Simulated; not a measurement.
# GaOs: a trial structure relaxed, part 3 of 3

Where does GaOs go from the start given, CrB type (Cmcm, No. 63)?

DFT PBE, scalar-relativistic, plane waves, PAW. The steps go on from the part before.

## (5) Changed: mp_grid.grid [11, 11, 8], occupations.method methfessel_paxton, occupations.width 0.05

input.yaml reads:

```yaml
crystal:
  lattice:
    - [1.4827594862, -4.8224098696, 0.0]
    - [1.4827594862, 4.8224098696, 0.0]
    - [0.0, 0.0, 4.3171813861]
  atoms:
    - { symbol: Ga, position: [0.8343051319, 0.1656948681, 0.75] }
    - { symbol: Ga, position: [0.1656948681, 0.8343051319, 0.25] }
    - { symbol: Os, position: [0.5660909041, 0.4339090959, 0.75] }
    - { symbol: Os, position: [0.4339090959, 0.5660909041, 0.25] }
basis:
  ecutwfc: 420
kpoints:
  mp_grid: { grid: [11, 11, 8] }
hamiltonian:
  xc: pbe
scf:
  occupations: { method: methfessel_paxton, width: 0.05 }
output:
  forces: true
  eigenvalues: true
  stress: true
```

Launch:

```bash
$ dft run input.yaml --threads 1 --pin off --max-ram 2560MiB --backend cpu --events-out ev --progress --plain --runs-dir out
```

The log of the run (excerpt; [...] marks lines left out):

```text
Warning: RAYON_NUM_THREADS=1 ignored (pool sized by the plan → 1); use --threads N
[...]
Pseudopotentials: kind: paw
Pseudopotential: Ga, paw, valence charge 13, recommended cutoff 420 eV (normal), Ga.paw
Pseudopotential: Os, paw, valence charge 16, recommended cutoff 420 eV (normal), Os.paw
Functional definition: PBE
[...]
Crystal: 4 atoms, lattice volume = 61.740 Å³
[...]
--- Forces (eV/Å), atoms counted from 1 ---
  atom   1  Ga     0.00000000     0.04434094     0.00000000
  atom   2  Ga     0.00000000    -0.04434094     0.00000000
  atom   3  Os     0.00000000    -0.04457705     0.00000000
  atom   4  Os     0.00000000     0.04457705     0.00000000
[...]
--- Stress (GPa, compression-positive) ---
       -0.509566       0.000000       0.000000
        0.000000       0.518871       0.000000
        0.000000       0.000000      -0.090611
  P = ⅓ Tr σ = -0.0271 GPa (-0.271 kbar)
--- Band table (eV; the first three rows and the last of 180) ---
[...]
```

It took 9.6 s on 1 thread of Intel Xeon 6975P-C (Granite Rapids), shared host; peak memory 0.57 GiB.

```
    run     ending        energy change  pressure (GPa)  gap (eV)  force (eV/Å)  cycles     time
 step 4  converged                    0             0.0      0.00          0.00       -  3.2 min
variant  converged  -1.7 meV/atom (σ→0)             0.0      0.00          0.04       7    9.6 s
```

Changing the k-point mesh and smearing moves the energy by -1.7 meV/atom (σ→0 values), and the largest force goes from 0.00 to 0.04 eV/Å. More than one kind of setting changed, and this run alone doesn't tell their shares apart.

## (6) Results

This closing draws on all 3 parts. Changes of volume or cell count from the first structure of part 1.

Formation energies count from the elements, computed with the same settings in runs not shown here.

| quantity | value |
| --- | --- |
| cell (conventional) | a = 2.966 Å, b = 9.645 Å, c = 4.317 Å, α = 90.00°, β = 90.00°, γ = 90.00° |
| space group | Cmcm (No. 63) |
| volume | 15.43 Å³/atom |
| gap on the mesh | none (metal) |
| formation energy from the elements | +0.264 eV/atom |

In words: The space group stayed Cmcm, and from the first guess the volume went from 15.17 to 15.43 Å³/atom. The formation energy of +0.26 eV/atom is positive, so the elements lie lower than this structure; another structure of the compound can lie lower. Spin-orbit coupling is left out for Os. Where forces pass 15 eV/Å atoms stand far too close, the PAW spheres overlap strongly and those numbers are rough.
